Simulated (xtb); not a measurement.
# GFN2-xTB run of ZrN2H6Br4 (trans-Zr(NH3)2Br4)

We compute an optimisation with harmonic vibrations of ZrN2H6Br4 (trans-Zr(NH3)2Br4). 

The results are computed with xtb 6.7.1.

2 further runs of the same task are left out: 2 set aside as unsound or not needed.

## (1) The molecule

ZrN2H6Br4: 13 atoms, total charge 0, spin state singlet. As SMILES, `[NH3]->[Zr](<-[NH3])([Br])([Br])([Br])[Br]`. All atoms were displaced at random from a relaxed shape. The run starts from this shape.

Bond lengths: Zr1–N2 2.313 Å, Zr1–N6 2.338 Å, Zr1–Br10 2.607 Å, Zr1–Br11 2.530 Å, Zr1–Br12 2.545 Å, Zr1–Br13 2.488 Å, N2–H3 0.980 Å, N2–H4 1.107 Å, N2–H5 1.041 Å, N6–H7 0.977 Å, N6–H8 1.062 Å, N6–H9 1.115 Å. Some angles: N2–Zr1–N6 177.0°, N2–Zr1–Br10 90.1°, N2–Zr1–Br11 88.9°, N2–Zr1–Br12 91.0°, N2–Zr1–Br13 90.7°, N6–Zr1–Br10 90.3°, N6–Zr1–Br11 90.8°, N6–Zr1–Br12 86.0°, N6–Zr1–Br13 92.3°, Br10–Zr1–Br11 178.8°.

## (2) An optimisation with harmonic vibrations at GFN2-xTB

Input file detailed.inp:

```
$chrg 0
$spin 0
$end
```

Input file geom.xyz:

```xyz
13

Zr    -0.02242000     0.00230000     0.04282000
N     -0.07410000     0.00827000     2.35495000
H     -0.36296000     0.82488000     2.81413000
H      0.92399000    -0.04642000     2.83004000
H     -0.59260000    -0.83767000     2.66894000
N      0.01529000     0.11725000    -2.29160000
H      0.39129000     0.81106000    -2.86820000
H     -0.93756000     0.13907000    -2.76081000
H      0.41399000    -0.82141000    -2.74281000
Br     2.58402000     0.00322000     0.09851000
Br    -2.55246000    -0.01981000     0.03555000
Br     0.07120000     2.54539000    -0.00668000
Br     0.05824000    -2.48420000     0.01958000
```

Run with:

```
$ xtb geom.xyz --gfn 2 -I detailed.inp --ohess normal > xtb.out
```

The program printed:

```text
* xtb version 6.7.1
[...]
          :  # basis functions                  64          :
[...]
          :  # electrons                        48          :
[...]
          :  Hamiltonian                  GFN2-xTB          :
[...]
          :  net charge                          0          :
          :  unpaired electrons                  0          :
[...]
   *** convergence criteria satisfied after 14 iterations ***
[...]
   *** GEOMETRY OPTIMIZATION CONVERGED AFTER 16 ITERATIONS ***
[...]
   *** convergence criteria satisfied after 3 iterations ***
[...]
         ::                     SUMMARY                     ::
         :::::::::::::::::::::::::::::::::::::::::::::::::::::
         :: total energy             -27.191592676744 Eh    ::
         :: gradient norm              0.000611773352 Eh/a0 ::
         :: HOMO-LUMO gap              1.968894130041 eV    ::
         ::.................................................::
         :: SCC energy               -27.319780008526 Eh    ::
         :: -> isotropic ES            0.103453640939 Eh    ::
         :: -> anisotropic ES          0.011694567550 Eh    ::
         :: -> anisotropic XC         -0.007951617887 Eh    ::
         :: -> dispersion             -0.013811915067 Eh    ::
         :: repulsion energy           0.128187331782 Eh    ::
         :: add. restraining           0.000000000000 Eh    ::
         :: total charge              -0.000000000000 e     ::
         :::::::::::::::::::::::::::::::::::::::::::::::::::::
[...]
        24        2.0000           -0.3975458             -10.8178 (HOMO)
        25                         -0.3251903              -8.8489 (LUMO)
[...]
     #   Z          covCN         q      C6AA      α(0)
     1  40 Zr       4.439     1.160    99.998    24.062
     2   7 N        3.281    -0.380    29.807     8.109
     3   1 H        0.860     0.226     0.984     1.554
     4   1 H        0.860     0.224     0.991     1.560
     5   1 H        0.860     0.224     0.992     1.560
     6   7 N        3.281    -0.381    29.813     8.110
     7   1 H        0.860     0.225     0.988     1.557
     8   1 H        0.860     0.225     0.988     1.557
     9   1 H        0.860     0.224     0.992     1.560
    10  35 Br       0.796    -0.435   197.053    22.632
    11  35 Br       0.794    -0.438   197.133    22.637
    12  35 Br       0.794    -0.438   197.137    22.637
    13  35 Br       0.796    -0.435   197.056    22.632
[...]
     #   Z sym  total        # sym  WBO       # sym  WBO       # sym  WBO
 ---------------------------------------------------------------------------
     1  40 Zr   4.061 --    13 Br   0.796    10 Br   0.796    11 Br   0.790
                            12 Br   0.789     2 N    0.348     6 N    0.348
     2   7 N    3.208 --     4 H    0.914     5 H    0.914     3 H    0.913
                             1 Zr   0.348
     3   1 H    0.948 --     2 N    0.913
     4   1 H    0.949 --     2 N    0.914
     5   1 H    0.949 --     2 N    0.914
     6   7 N    3.208 --     9 H    0.914     7 H    0.913     8 H    0.913
                             1 Zr   0.348
     7   1 H    0.949 --     6 N    0.913
     8   1 H    0.949 --     6 N    0.913
     9   1 H    0.949 --     6 N    0.914
    10  35 Br   0.958 --     1 Zr   0.796
[...]
molecular dipole:
                 x           y           z       tot (Debye)
 q only:       -0.053       0.066      -0.003
   full:       -0.036       0.045      -0.007       0.148
molecular quadrupole (traceless):
[...]
 projected vibrational frequencies (cm⁻¹)
eigval :       -0.00    -0.00     0.00     0.00     0.00     0.00
eigval :      -18.94     1.58    21.55    63.60    68.50    73.00
eigval :       78.15    78.68    93.15    96.22    99.10   175.76
eigval :      182.87   217.14   245.16   283.02   283.37   415.85
eigval :      416.34   435.21   437.20  1212.55  1214.39  1497.54
eigval :     1498.61  1499.38  1500.76  3227.52  3230.35  3231.91
eigval :     3233.51  3245.22  3252.42
 reduced masses (amu)
[...]
         ::                  THERMODYNAMIC                  ::
         :::::::::::::::::::::::::::::::::::::::::::::::::::::
         :: total free energy         -27.168419578733 Eh   ::
         ::.................................................::
         :: total energy              -27.191592676748 Eh   ::
         :: zero point energy           0.072055090624 Eh   ::
         :: G(RRHO) w/o ZPVE           -0.048881992608 Eh   ::
         :: G(RRHO) contrib.            0.023173098016 Eh   ::
         :::::::::::::::::::::::::::::::::::::::::::::::::::::
imag cut-off (cm-1) :    5.00
 found            1  significant imaginary frequency
 writing imag mode distorted coords to xtbhess.xyz
 for further optimization.
[...]
          | TOTAL ENERGY              -27.191592676748 Eh   |
          | TOTAL ENTHALPY            -27.102561781451 Eh   |
          | TOTAL FREE ENERGY         -27.168419578733 Eh   |
          | GRADIENT NORM               0.000611723912 Eh/α |
[...]
```

Standard error:

```text
normal termination of xtb
```

Wall time 5.2 s (1 thread of Intel Xeon at 2.50GHz (Skylake/Cascade Lake), shared host).

## (3) Results

At GFN2-xTB:

| quantity | value |
| --- | --- |
| total energy at the end | -27.19159 Eh |
| dipole moment | 0.15 D |
| HOMO energy | -10.82 eV |
| LUMO energy | -8.85 eV |
| HOMO–LUMO gap | 1.97 eV |
| dispersion energy | -36.26 kJ/mol |
| mean polarisability (D4 model) | 140.2 bohr³ |
| lowest harmonic wavenumber | 19i cm⁻¹ (imaginary) |
| highest harmonic wavenumber | 3252 cm⁻¹ |

**Reading.** At the final geometry: Bond lengths: Zr1–N2 2.392 Å, Zr1–N6 2.393 Å, Zr1–Br10 2.563 Å, Zr1–Br11 2.567 Å, Zr1–Br12 2.567 Å, Zr1–Br13 2.564 Å, N2–H3 1.030 Å, N2–H4 1.029 Å, N2–H5 1.029 Å, N6–H7 1.030 Å, N6–H8 1.030 Å, N6–H9 1.029 Å. Some angles: N2–Zr1–N6 177.7°, N2–Zr1–Br10 89.1°, N2–Zr1–Br11 87.1°, N2–Zr1–Br12 90.8°, N2–Zr1–Br13 92.9°, N6–Zr1–Br10 92.4°, N6–Zr1–Br11 91.4°, N6–Zr1–Br12 87.5°, N6–Zr1–Br13 88.8°, Br10–Zr1–Br11 176.2°. 1 mode is imaginary (lowest 19i cm⁻¹); so small a value may be numerical noise or a very soft motion.
